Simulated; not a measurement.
# CH4ClISn, SMILES [CH3][SnH]([Cl])[I]: energies of removing a hydrogen

With the Python package of the program (0.2.0).

Typed at the interpreter:
```pycon
>>> import dft
>>> BASIS_SET = 'def2-SVP'
>>> XC = 'cam_b3lyp'
>>> def energy(molecule, charge=0, unpaired=0):
...     calc = molecule.calculation().basis(gaussian=BASIS_SET).functional(XC)
...     if charge:
...         calc = calc.charge(charge)
...     if unpaired:
...         calc = calc.spin('collinear', total=unpaired)
...     report = calc.run(threads=1).report
...     if report['published_state_doubts']:
...         print('  doubts:', report['published_state_doubts'])
...     return report['free_energy_ev']
...
>>> def without(molecule, index):
...     rest = dft.Crystal.molecule()
...     for i, site in enumerate(molecule.cartesian_sites):
...         if i != index:
...             rest = rest.atom(site.symbol, site.position_ang)
...     return rest
...
>>> geometry = (
...     dft.Crystal.molecule()
...     .atom('C', (-0.2995, 1.1094, 0.1719))
...     .atom('Sn', (0.3364, -0.8317, -0.2725))
...     .atom('Cl', (2.1897, -1.3065, 1.0456))
...     .atom('I', (-1.576, -2.6031, 0.281))
...     .atom('H', (-0.6206, 1.2164, 1.215))
...     .atom('H', (0.4588, 1.8977, -0.0649))
...     .atom('H', (-1.209, 1.3833, -0.4612))
...     .atom('H', (0.8123, -0.9227, -1.9707))
... )
>>> whole = energy(geometry, 0)
>>> hydrogen = energy(dft.Crystal.molecule().atom('H', (0, 0, 0)), 0, 1)
>>> print(f'E(molecule) = {whole:.5f} eV, E(H) = {hydrogen:.5f} eV')
E(molecule) = -27553.76679 eV, E(H) = -13.54842 eV
>>> for index in [6, 7]:
...     radical = energy(without(geometry, index), 0, 1)
...     print(f'H{index}: homolysis {(radical + hydrogen - whole):.3f} eV')
...     anion = energy(without(geometry, index), -1)
...     print(f'H{index}: loss of a proton {(anion - whole):.3f} eV')
...
H6: homolysis 4.900 eV
H6: loss of a proton 16.946 eV
H7: homolysis 3.149 eV
H7: loss of a proton 14.735 eV
```

Caveats:
- Total energies depend on the basis set; only differences at equal settings carry meaning.
- The geometry is a force-field or estimated start, not a minimum of this method, and the basis set is short of its limit. All parts are taken at fixed geometry, without zero-point energy.
- def2 sets replace the cores of elements past krypton by effective core potentials.
- The spin-orbit lowering of heavy atoms is left out.
- Anions want diffuse functions, which this basis lacks.
- It ran for 42 s on 1 thread of Arm Neoverse V1, on a shared host, peak memory 0.46 GiB.
